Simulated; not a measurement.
# Os2Se: a trial structure relaxed, part 3 of 3

Aim: relax Os2Se from this start, 2H molybdenite type (P6_3/mmc, No. 194), and see where it ends.

DFT PBE, scalar-relativistic, plane waves, PAW.

## 4. The relaxation

Contents of input.yaml:

```yaml
crystal:
  lattice:
    - [2.8584252681, 0.0, 0.0]
    - [-1.4292126341, 2.475468897, 0.0]
    - [0.0, 0.0, 13.001797974]
  atoms:
    - { symbol: Os, position: [0.3333333333, 0.6666666667, 0.5780783151] }
    - { symbol: Os, position: [0.6666666667, 0.3333333333, 0.0780783151] }
    - { symbol: Os, position: [0.3333333333, 0.6666666667, 0.9219216849] }
    - { symbol: Os, position: [0.6666666667, 0.3333333333, 0.4219216849] }
    - { symbol: Se, position: [0.3333333333, 0.6666666667, 0.25] }
    - { symbol: Se, position: [0.6666666667, 0.3333333333, 0.75] }
basis:
  ecutwfc: 420
kpoints:
  mp_grid: { grid: [18, 18, 4] }
hamiltonian:
  xc: pbe
scf:
  occupations: { method: gaussian, width: 0.1 }
output:
  forces: true
  stress: true
  eigenvalues: true
relax:
  adjacent_minimum: "off"
  f_tol: 0.01
  max_steps: 80
  cell: { stress_tol: 0.05 }
```

Launch:

```sh
> dft run input.yaml --threads 1 --pin off --max-ram 2560MiB --backend cpu --events-out ev --progress --plain --runs-dir out
```

What it wrote:

```text
Warning: RAYON_NUM_THREADS=1 ignored (pool sized by the plan → 1); use --threads N
Engine: dft, aarch64-unknown-linux-gnu
Pseudopotentials: kind: paw
Pseudopotential: Os, paw, valence charge 16, recommended cutoff 420 eV (normal), Os.paw
Pseudopotential: Se, paw, valence charge 16, recommended cutoff 420 eV (normal), Se.paw
Functional definition: PBE
  parameter kappa = 0.804
  parameter beta = 0.06672455060314922
  exchange = pbe_x(kappa = kappa, mu = beta*pi^2/3)
  correlation = pbe_c(beta = beta)
Crystal: 6 atoms, lattice volume = 92.000 Å³
Basis set: ecut = 420 eV, 1795 PW (Γ), exchange–correlation on 40×40×180 points (8 copies of the dense FFT grid, shifted against one another)
Bands: 58, of which v1, the nominal top of the filled ones, is band 48 counted from 1 (47 counted from 0)
Symmetry: 24 space group operations
Space group: P63/mmc (ITA 194), of the structure as read, at distance tolerance 4.5e-5 Å
k-points: 111 of 1296
Non-local potential: Os, projectors of the file, l = 0: 3, l = 1: 2, l = 2: 2, l = 3: 1
Non-local potential: Se, projectors of the file, l = 0: 2, l = 1: 2, l = 2: 3, l = 3: 1
PAW form: soft (Blöchl's): semilocal exchange-correlation on the pseudo side does not see the compensation charge
PAW one-centre angular grid: Os, 590 points (default); XC on 64 Gauss nodes
PAW one-centre angular grid: Se, 590 points (default); XC on 64 Gauss nodes
Initial density: superposition of atomic densities (neutral atoms: chi_scale 0, normalization atom), corrected by the library's trained network
Initial wavefunctions: pseudopotential atomic-orbital guess
Functional: x = pbe(κ = 0.804, μ = 0.2195149727645171), c = pbe(β = 0.06672455060314922)
SCF iter   1: F=—  HF=-56472.678443 eV  |F-HF|=—  |Δ(HF+E_count)|=         —  Δρ=1.06e-2  dr2=1.22e-1  ethr=1.77e-3  ⟨swp⟩=5.4  Hψ=21126  notcnv=0
preconditioner: auto → Kerker (q_TF=auto, 2.748 Å⁻¹)  [metal: Δε(μ)=0.004 eV  Ē_g=7.143 eV  σ=0.100 eV  W_gap=0.02  n_scr=40 (ndim 8)  ℏωp=25.7 eV  f_vac=0.000  D(μ)=3.11/eV (n_scr^D=10)]
SCF iter   2: F=—  HF=-56472.676373 eV  |F-HF|=—  |Δ(HF+E_count)|=   2.07e-3  Δρ=5.92e-3  dr2=4.29e-2  ethr=1.27e-4  ⟨swp⟩=1.0  Hψ=7437  notcnv=0
SCF iter   3: F=—  HF=-56472.675584 eV  |F-HF|=—  |Δ(HF+E_count)|=   7.88e-4  Δρ=6.80e-4  dr2=1.38e-3  ethr=4.46e-5  ⟨swp⟩=2.5  Hψ=8439  notcnv=0
SCF iter   4: F=—  HF=-56472.675465 eV  |F-HF|=—  |Δ(HF+E_count)|=   1.19e-4  Δρ=2.00e-4  dr2=9.52e-5  ethr=1.44e-6  ⟨swp⟩=2.1  Hψ=10424  notcnv=0
SCF iter   5: F=—  HF=-56472.675408 eV  |F-HF|=—  |Δ(HF+E_count)|=   5.71e-5  Δρ=9.94e-5  dr2=1.99e-5  ethr=9.92e-8  ⟨swp⟩=2.0  Hψ=10986  notcnv=0
SCF iter   6: F=—  HF=-56472.675407 eV  |F-HF|=—  |Δ(HF+E_count)|=   1.24e-6  Δρ=3.39e-5  dr2=1.05e-6  ethr=2.08e-8  ⟨swp⟩=2.3  Hψ=9753  notcnv=0
SCF iter   7: F=-56472.675407 eV  HF=-56472.675407 eV  |F-HF|=2.04e-9  |Δ(HF+E_count)|=   5.96e-8  Δρ=5.78e-6  dr2=2.48e-8  ethr=1.04e-10  ⟨swp⟩=6.6  Hψ=24114  notcnv=0
SCF 1 converged in 7 iterations: F = -56472.675407 eV  dr2 = 2.48e-8
relax step   1: F+E_penalty+E_count = -56472.67540686 eV  Δ(F+E_penalty+E_count) = +0.000e0 eV  max|allowed force component| = 2.756e-2 eV/Å  Δτ_max = 0.0000 Å  P = +0.467 GPa  Ω = 92.000 Å³  (7 SCF iters, dr2 threshold 1.00e-7 eV, accepted)
Crystal: 6 atoms, lattice volume = 92.313 Å³
Basis set: ecut = 420 eV, 1807 PW (Γ), exchange–correlation on 40×40×180 points (8 copies of the dense FFT grid, shifted against one another)
Initial density: handed on by an earlier stage of this run
Initial wavefunctions: those handed on with the density
iter 1 solved again at ethr=2.39e-6 eV; its pass at ethr=3.10e-3 eV (dr2=2.29e-3 eV) is discarded
SCF iter   1: F=—  HF=-56472.676003 eV  |F-HF|=—  |Δ(HF+E_count)|=         —  Δρ=1.03e-3  dr2=2.32e-3  ethr=2.39e-6  ⟨swp⟩=2.3  Hψ=26687  notcnv=0
preconditioner: auto → Kerker (q_TF=auto, 2.746 Å⁻¹)  [metal: Δε(μ)=0.016 eV  Ē_g=7.088 eV  σ=0.100 eV  W_gap=0.09  n_scr=40 (ndim 8)  ℏωp=25.6 eV  f_vac=0.000  D(μ)=3.07/eV (n_scr^D=10)]
SCF iter   2: F=—  HF=-56472.675758 eV  |F-HF|=—  |Δ(HF+E_count)|=   2.45e-4  Δρ=6.08e-4  dr2=9.80e-4  ethr=2.39e-6  ⟨swp⟩=1.0  Hψ=6438  notcnv=0
SCF iter   3: F=—  HF=-56472.675586 eV  |F-HF|=—  |Δ(HF+E_count)|=   1.73e-4  Δρ=9.80e-5  dr2=2.79e-5  ethr=1.02e-6  ⟨swp⟩=2.1  Hψ=8091  notcnv=0
SCF iter   4: F=—  HF=-56472.675566 eV  |F-HF|=—  |Δ(HF+E_count)|=   1.95e-5  Δρ=2.83e-5  dr2=6.39e-7  ethr=2.91e-8  ⟨swp⟩=2.0  Hψ=8179  notcnv=0
iter 5 did not close the SCF: its close was put off for the readings that it lacked (scf_convergence_deferred on its scf_iter line)
SCF iter   5: F=-56472.675565 eV  HF=-56472.675566 eV  |F-HF|=2.35e-7  |Δ(HF+E_count)|=   4.76e-7  Δρ=1.34e-5  dr2=2.81e-7  ethr=6.66e-10  ⟨swp⟩=2.0  Hψ=11257  notcnv=0
SCF iter   6: F=-56472.675565 eV  HF=-56472.675565 eV  |F-HF|=3.15e-8  |Δ(HF+E_count)|=   5.54e-8  Δρ=4.44e-6  dr2=4.22e-8  ethr=2.92e-10  ⟨swp⟩=2.0  Hψ=19848  notcnv=0
SCF 2 converged in 6 iterations: F = -56472.675565 eV  dr2 = 4.22e-8
relax step   2: F+E_penalty+E_count = -56472.67556545 eV  Δ(F+E_penalty+E_count) = -1.586e-4 eV  max|allowed force component| = 1.126e-1 eV/Å  Δτ_max = 0.0007 Å  P = -0.523 GPa  Ω = 92.313 Å³  energy of the carried Pulay correction = -1.051e-4 eV  (6 SCF iters, dr2 threshold 6.00e-7 eV, accepted)
Crystal: 6 atoms, lattice volume = 92.199 Å³
iter 1 solved again at ethr=5.60e-7 eV; its pass at ethr=3.10e-3 eV (dr2=5.38e-4 eV) is discarded
SCF iter   1: F=—  HF=-56472.677100 eV  |F-HF|=—  |Δ(HF+E_count)|=         —  Δρ=4.77e-4  dr2=6.29e-4  ethr=5.60e-7  ⟨swp⟩=2.4  Hψ=25184  notcnv=0
preconditioner: auto → Kerker (q_TF=auto, 2.747 Å⁻¹)  [metal: Δε(μ)=0.019 eV  Ē_g=7.103 eV  σ=0.100 eV  W_gap=0.11  n_scr=40 (ndim 8)  ℏωp=25.7 eV  f_vac=0.000  D(μ)=3.09/eV (n_scr^D=10)]
SCF iter   2: F=—  HF=-56472.677033 eV  |F-HF|=—  |Δ(HF+E_count)|=   6.61e-5  Δρ=2.89e-4  dr2=2.72e-4  ethr=5.60e-7  ⟨swp⟩=1.0  Hψ=6438  notcnv=0
SCF iter   3: F=—  HF=-56472.676968 eV  |F-HF|=—  |Δ(HF+E_count)|=   6.53e-5  Δρ=4.66e-5  dr2=6.89e-6  ethr=2.83e-7  ⟨swp⟩=2.0  Hψ=8202  notcnv=0
iter 4 did not close the SCF: its close was put off for the readings that it lacked (scf_convergence_deferred on its scf_iter line)
SCF iter   4: F=-56472.676967 eV  HF=-56472.676967 eV  |F-HF|=1.57e-7  |Δ(HF+E_count)|=   1.10e-6  Δρ=1.40e-5  dr2=1.48e-7  ethr=7.17e-9  ⟨swp⟩=2.0  Hψ=8272  notcnv=0
iter 5 did not close the SCF: its close was put off for the readings that it lacked (scf_convergence_deferred on its scf_iter line)
SCF iter   5: F=-56472.676967 eV  HF=-56472.676967 eV  |F-HF|=7.50e-8  |Δ(HF+E_count)|=   6.35e-8  Δρ=5.26e-6  dr2=5.54e-8  ethr=1.54e-10  ⟨swp⟩=2.0  Hψ=11203  notcnv=0
SCF iter   6: F=-56472.676967 eV  HF=-56472.676967 eV  |F-HF|=7.87e-9  |Δ(HF+E_count)|=   2.28e-8  Δρ=1.83e-6  dr2=8.96e-9  ethr=5.77e-11  ⟨swp⟩=2.0  Hψ=17260  notcnv=0
SCF 3 converged in 6 iterations: F = -56472.676967 eV  dr2 = 8.96e-9
relax step   3: F+E_penalty+E_count = -56472.67696690 eV  Δ(F+E_penalty+E_count) = -1.401e-3 eV  max|allowed force component| = 1.438e-2 eV/Å  Δτ_max = 0.0010 Å  P = -0.059 GPa  Ω = 92.199 Å³  energy of the carried Pulay correction = -6.677e-5 eV  (6 SCF iters, dr2 threshold 6.00e-7 eV, accepted)
Crystal: 6 atoms, lattice volume = 92.183 Å³
iter 1 solved again at ethr=1.45e-8 eV; its pass at ethr=3.10e-3 eV (dr2=1.39e-5 eV) is discarded
SCF iter   1: F=—  HF=-56472.677006 eV  |F-HF|=—  |Δ(HF+E_count)|=         —  Δρ=5.41e-5  dr2=1.46e-5  ethr=1.45e-8  ⟨swp⟩=2.0  Hψ=21571  notcnv=0
preconditioner: auto → Kerker (q_TF=auto, 2.747 Å⁻¹)  [metal: Δε(μ)=0.011 eV  Ē_g=7.104 eV  σ=0.100 eV  W_gap=0.06  n_scr=40 (ndim 8)  ℏωp=25.7 eV  f_vac=0.000  D(μ)=3.08/eV (n_scr^D=10)]
SCF iter   2: F=—  HF=-56472.676991 eV  |F-HF|=—  |Δ(HF+E_count)|=   1.48e-5  Δρ=3.41e-5  dr2=6.93e-6  ethr=1.45e-8  ⟨swp⟩=1.0  Hψ=6438  notcnv=0
SCF iter   3: F=—  HF=-56472.676988 eV  |F-HF|=—  |Δ(HF+E_count)|=   2.97e-6  Δρ=7.71e-6  dr2=1.13e-7  ethr=7.21e-9  ⟨swp⟩=2.0  Hψ=8128  notcnv=0
iter 4 did not close the SCF: its close was put off for the readings that it lacked (scf_convergence_deferred on its scf_iter line)
SCF iter   4: F=-56472.676988 eV  HF=-56472.676988 eV  |F-HF|=7.71e-9  |Δ(HF+E_count)|=   1.32e-8  Δρ=2.95e-6  dr2=8.51e-9  ethr=1.17e-10  ⟨swp⟩=2.0  Hψ=9831  notcnv=0
iter 5 did not close the SCF: its close was put off for the readings that it lacked (scf_convergence_deferred on its scf_iter line)
SCF iter   5: F=-56472.676988 eV  HF=-56472.676988 eV  |F-HF|=6.55e-10  |Δ(HF+E_count)|=   3.03e-9  Δρ=8.35e-7  dr2=1.04e-9  ethr=8.87e-12  ⟨swp⟩=2.0  Hψ=10581  notcnv=0
SCF iter   6: F=-56472.676988 eV  HF=-56472.676988 eV  |F-HF|=2.18e-11  |Δ(HF+E_count)|=  9.46e-11  Δρ=2.20e-7  dr2=4.39e-11  ethr=1.08e-12  ⟨swp⟩=1.1  Hψ=18207  notcnv=0
SCF 4 converged in 6 iterations: F = -56472.676988 eV  dr2 = 4.39e-11
relax step   4: F+E_penalty+E_count = -56472.67698815 eV  Δ(F+E_penalty+E_count) = -2.125e-5 eV  max|allowed force component| = 3.386e-3 eV/Å  Δτ_max = 0.0004 Å  P = +0.010 GPa  Ω = 92.183 Å³  energy of the carried Pulay correction = -6.155e-5 eV  (6 SCF iters, dr2 threshold 1.29e-8 eV, accepted)
Initial wavefunctions: pseudopotential atomic-orbital guess (no wavefunctions were taken with the density)
iter 1 solved again at ethr=5.06e-8 eV; its pass at ethr=3.10e-3 eV (dr2=4.86e-5 eV) is discarded
SCF iter   1: F=—  HF=-56472.676936 eV  |F-HF|=—  |Δ(HF+E_count)|=         —  Δρ=2.59e-4  dr2=1.29e-6  ethr=5.06e-8  ⟨swp⟩=3.0  Hψ=37012  notcnv=0
preconditioner: auto → Kerker (q_TF=auto, 2.747 Å⁻¹)  [metal: Δε(μ)=0.010 eV  Ē_g=7.104 eV  σ=0.100 eV  W_gap=0.06  n_scr=40 (ndim 8)  ℏωp=25.7 eV  f_vac=0.000  D(μ)=3.08/eV (n_scr^D=10)]
SCF iter   2: F=—  HF=-56472.677020 eV  |F-HF|=—  |Δ(HF+E_count)|=   8.45e-5  Δρ=1.32e-4  dr2=3.33e-7  ethr=1.34e-9  ⟨swp⟩=1.0  Hψ=6444  notcnv=0
SCF iter   3: F=—  HF=-56472.677055 eV  |F-HF|=—  |Δ(HF+E_count)|=   3.43e-5  Δρ=4.25e-7  dr2=6.21e-11  ethr=3.47e-10  ⟨swp⟩=1.0  Hψ=6438  notcnv=0
iter 4 did not close the SCF: its close was put off for the readings that it lacked (scf_convergence_deferred on its scf_iter line)
SCF iter   4: F=-56472.677055 eV  HF=-56472.677055 eV  |F-HF|=7.28e-12  |Δ(HF+E_count)|=  1.46e-10  Δρ=1.75e-7  dr2=1.52e-11  ethr=1.00e-12  ⟨swp⟩=2.6  Hψ=11055  notcnv=0
iter 5 did not close the SCF: its close was put off for the readings that it lacked (scf_convergence_deferred on its scf_iter line)
SCF iter   5: F=-56472.677055 eV  HF=-56472.677055 eV  |F-HF|=2.18e-11  |Δ(HF+E_count)|=  7.28e-12  Δρ=4.20e-8  dr2=9.18e-13  ethr=1.00e-12  ⟨swp⟩=1.0  Hψ=6438  notcnv=0
iter 6 did not close the SCF: its close was put off for the readings that it lacked (scf_convergence_deferred on its scf_iter line)
SCF iter   6: F=-56472.677055 eV  HF=-56472.677055 eV  |F-HF|=2.91e-11  |Δ(HF+E_count)|=  1.46e-11  Δρ=1.15e-8  dr2=1.15e-13  ethr=1.00e-12  ⟨swp⟩=1.0  Hψ=6438  notcnv=0
iter 7 did not close the SCF: its close was put off for the readings that it lacked (scf_convergence_deferred on its scf_iter line)
SCF iter   7: F=-56472.677055 eV  HF=-56472.677055 eV  |F-HF|=2.91e-11  |Δ(HF+E_count)|=  7.28e-12  Δρ=2.17e-9  dr2=2.44e-15  ethr=1.00e-12  ⟨swp⟩=1.0  Hψ=6438  notcnv=0
SCF iter   8: F=-56472.677055 eV  HF=-56472.677055 eV  |F-HF|=3.64e-11  |Δ(HF+E_count)|=  3.64e-11  Δρ=5.70e-10  dr2=3.38e-16  ethr=1.00e-12  ⟨swp⟩=1.0  Hψ=13320  notcnv=0
SCF 5 converged in 8 iterations: F = -56472.677055 eV  dr2 = 3.38e-16
relax step   5: F+E_penalty+E_count = -56472.67705473 eV  Δ(F+E_penalty+E_count) = -6.657e-5 eV  max|allowed force component| = 3.398e-3 eV/Å  Δτ_max = 0.0000 Å  P = +0.009 GPa  Ω = 92.183 Å³  stress off target by 1.22e-2 GPa  SCF on the basis re-selected at this cell (its energy is not comparable with the rows above)  (8 SCF iters)
basis re-selected at this cell: Δ(F+E_penalty+E_count) = -6.657e-5 eV, ΔP = -0.001 GPa vs the last step (what re-selecting the basis moved, of the pressure what is left beyond the Pulay correction that the steps carried, after the strain that the cell walked since its last selection, with what the two solves' SCF thresholds leave and, on support functions, any second-order correction that the steps lacked; it is no measure of the basis error at this ecutwfc). This SCF's stress stands 1.22e-2 GPa from its target on what of the cell is left free (relax.cell.stress_tol is 5.00e-2 GPa) and its largest allowed force component is 3.40e-3 eV/Å (relax.f_tol is 1.00e-2 eV/Å): within both
SCF converged after 8 iterations
Free energy (F): -56472.677055 eV
Harris-Foulkes:  -56472.677055 eV  (|F-HF|=3.64e-11)
Internal energy: -56472.661643 eV  (E = F + TS)
E sigma→0 (E₀):  -56472.669349 eV
Entropy (-TS):   -0.015412 eV (-2.569 meV/atom)
Fermi energy:    21.247780 eV
--- Per-component energies (eV) ---
  E_band       = -940.502125
  E_kinetic    = 2488.719949
  E_local      = -7115.803675  (includes V_loc(G=0)·N_el)
  E_nonlocal   = -1195.527302
  E_hartree    = 3309.964056
  E_xc         = -1275.447755
  E_vxc        = -1332.903819  (∫ρ·V_xc dr)
  E_paw        = -39871.989687  (= ΣΔE_a)
  E_vpaw       = -404.914018  (= ΣTr[D̂ρ^β])
  E_aug_tail   = -0.001373  (compensation charges beyond the density's cutoff)
  E_ewald      = -12812.575857
  E_smearing   = -0.015412  (= −TS)
  E_closure    = 0.000000  (closes the sum)
  Σ components = -56472.677055   (vs F -56472.677055, Δ=0.00e0)
--- Forces (eV/Å), atoms counted from 1 ---
  atom   1  Os    -0.00000000    -0.00000000    -0.00339792
  atom   2  Os     0.00000000     0.00000000    -0.00339792
  atom   3  Os    -0.00000000    -0.00000000     0.00339792
  atom   4  Os     0.00000000     0.00000000     0.00339792
  atom   5  Se     0.00000000     0.00000000     0.00000000
  atom   6  Se    -0.00000000    -0.00000000    -0.00000000
  max |Σ_I F_I| component: 1.39e-17 eV/Å
--- Stress (GPa, compression-positive) ---
        0.006680      -0.000000       0.000000
       -0.000000       0.006680       0.000000
        0.000000       0.000000       0.012169
  P = ⅓ Tr σ = 0.0085 GPa (0.085 kbar)
--- Band table (eV; the first three rows and the last of 111) ---
  k-point 0: bands = ["-65.1928", "-65.1928", "-65.1167", "-65.1167", "-27.7594", "-27.7594", "-27.7318", "-27.7318", "-27.7318", "-27.7318", "-27.7087", "-27.7087", "-27.7087", "-27.7087", "-24.9792", "-24.9783", "-24.3940", "-24.3940", "-24.3939", "-24.3939", "-24.3304", "-24.3292", "-24.2590", "-24.2590", "-24.2589", "-24.2589", "4.1994", "4.2751", "11.0890", "12.6755", "12.8392", "14.3362", "15.5542", "16.3539", "18.2337", "18.2337", "18.3097", "18.3097", "18.4569", "18.4569", "18.4765", "18.4765", "19.1983", "19.4359", "20.4190", "20.4190", "20.6958", "20.6958", "22.1344", "22.1344", "22.3441", "22.3441", "22.6406", "24.4887", "24.4887", "24.6395", "24.6395", "25.7780"]
  k-point 1: bands = ["-65.1928", "-65.1928", "-65.1167", "-65.1167", "-27.7594", "-27.7594", "-27.7318", "-27.7318", "-27.7318", "-27.7318", "-27.7087", "-27.7087", "-27.7087", "-27.7087", "-24.9791", "-24.9784", "-24.3940", "-24.3940", "-24.3939", "-24.3939", "-24.3302", "-24.3294", "-24.2590", "-24.2590", "-24.2589", "-24.2589", "4.2102", "4.2637", "11.2107", "12.0959", "13.4318", "14.2524", "15.6296", "16.1933", "18.2441", "18.2441", "18.2976", "18.2976", "18.4601", "18.4601", "18.4738", "18.4738", "19.2190", "19.3778", "20.4566", "20.4566", "20.6515", "20.6515", "22.1693", "22.1693", "22.3168", "22.3168", "23.0241", "24.5107", "24.5107", "24.6172", "24.6172", "25.1037"]
  k-point 2: bands = ["-65.1928", "-65.1928", "-65.1167", "-65.1167", "-27.7594", "-27.7594", "-27.7318", "-27.7318", "-27.7318", "-27.7318", "-27.7087", "-27.7087", "-27.7087", "-27.7087", "-24.9787", "-24.9787", "-24.3940", "-24.3940", "-24.3940", "-24.3940", "-24.3298", "-24.3298", "-24.2589", "-24.2589", "-24.2589", "-24.2589", "4.2367", "4.2367", "11.5606", "11.5606", "13.9617", "13.9617", "15.8677", "15.8677", "18.2700", "18.2700", "18.2700", "18.2700", "18.4672", "18.4672", "18.4672", "18.4672", "19.2819", "19.2819", "20.5508", "20.5508", "20.5508", "20.5508", "22.2467", "22.2467", "22.2467", "22.2467", "23.9676", "23.9676", "24.5638", "24.5638", "24.5638", "24.5638"]
  k-point 110: bands = ["-65.1189", "-65.1189", "-65.1189", "-65.1189", "-27.7460", "-27.7460", "-27.7390", "-27.7390", "-27.7383", "-27.7383", "-27.6968", "-27.6968", "-27.6964", "-27.6964", "-24.8456", "-24.8456", "-24.8447", "-24.8447", "-24.7869", "-24.7869", "-24.5324", "-24.5324", "-24.3997", "-24.3997", "-24.3985", "-24.3985", "8.4774", "8.4774", "14.3688", "14.3688", "14.5145", "14.5145", "15.7140", "15.7140", "16.2035", "16.2035", "16.5082", "16.5082", "17.1967", "17.1967", "17.9348", "17.9348", "19.1678", "19.1678", "19.6786", "19.6786", "21.4497", "21.4497", "21.6159", "21.6159", "22.6079", "22.6079", "22.9592", "22.9592", "25.3551", "25.3551", "27.6871", "27.6871"]
--- Relaxed structure (4 steps of the walk, 4 accepted, 1 SCFs on fresh bases) ---
  F+E_penalty+E_count = -56472.67705473 eV   max|allowed force component| = 3.398e-3 eV/Å   (the final SCF, on the basis selected at the relaxed cell)
  cell:  # Å, volume = 92.1831 Å³
    - [2.855163292626226, 2.883456432013845e-11, -4.369770490660066e-34]
    - [-1.4275816463380844, 2.4726439433527174, -3.799640178864222e-34]
    - [-1.987628424132184e-33, -3.0970024282989844e-33, 13.057468758565758]
  atoms:
    - { symbol: Os, position: [0.33333333333333326, 0.6666666666666666, 0.5779175354961652] }
    - { symbol: Os, position: [0.6666666666666665, 0.3333333333333333, 0.07791753549616529] }
    - { symbol: Os, position: [0.33333333333333326, 0.6666666666666666, 0.9220824645038347] }
    - { symbol: Os, position: [0.6666666666666665, 0.3333333333333333, 0.4220824645038347] }
    - { symbol: Se, position: [0.33333333333333326, 0.6666666666666666, 0.24999999999999997] }
    - { symbol: Se, position: [0.6666666666666665, 0.3333333333333333, 0.75] }
```

It took 2.9 min on 1 thread of Arm Neoverse V1, shared host; peak memory 0.67 GiB.

The steps of the relaxation:

| step | E - E(step 1) (eV/cell) | largest force component (eV/Å) | pressure (GPa) | volume (Å³) |
| --- | --- | --- | --- | --- |
| 1 | 0.0000 | 0.0276 | 0.47 | 92.00 |
| 2 | -0.0002 | 0.1126 | -0.52 | 92.31 |
| 3 | -0.0016 | 0.0144 | -0.06 | 92.20 |
| 4 | -0.0016 | 0.0034 | 0.01 | 92.18 |
| 5 | -0.0016 | 0.0034 | 0.01 | 92.18 |

Step 1 is the start. Step 5 repeats the geometry before it on a plane-wave basis chosen anew for that cell, so its energy need not be comparable with the rows above.

|  | before | after | change |
| --- | --- | --- | --- |
| a (Å) | 2.858 | 2.855 | -0.1 % |
| b (Å) | 2.858 | 2.855 | -0.1 % |
| c (Å) | 13.002 | 13.057 | +0.4 % |
| volume (Å³/atom) | 15.33 | 15.36 | +0.2 % |
| shortest distance (Å) | 2.616 | 2.619 | +0.1 % |
| space group (0.01 Å) | P6_3/mmc | P6_3/mmc | same |

The run keeps the 24 symmetry operations of the start, so it could not have lowered the symmetry.

## 5. Results

This closing draws on all 3 parts. Changes of volume or cell count from the first structure of part 1.

Formation energies count from the elements, computed with the same settings in runs not shown here.

| quantity | value |
| --- | --- |
| cell | a = 2.855 Å, b = 2.855 Å, c = 13.057 Å, α = 90.00°, β = 90.00°, γ = 120.00° |
| space group | P6_3/mmc (No. 194) |
| volume | 15.36 Å³/atom |
| gap on the mesh | none (metal) |
| formation energy from the elements | +0.613 eV/atom |

The space group stayed P6_3/mmc, and from the first guess the volume went from 16.52 to 15.36 Å³/atom. The formation energy of +0.61 eV/atom is positive, so the elements lie lower than this structure; another structure of the compound can lie lower. Spin-orbit coupling is left out for Os.
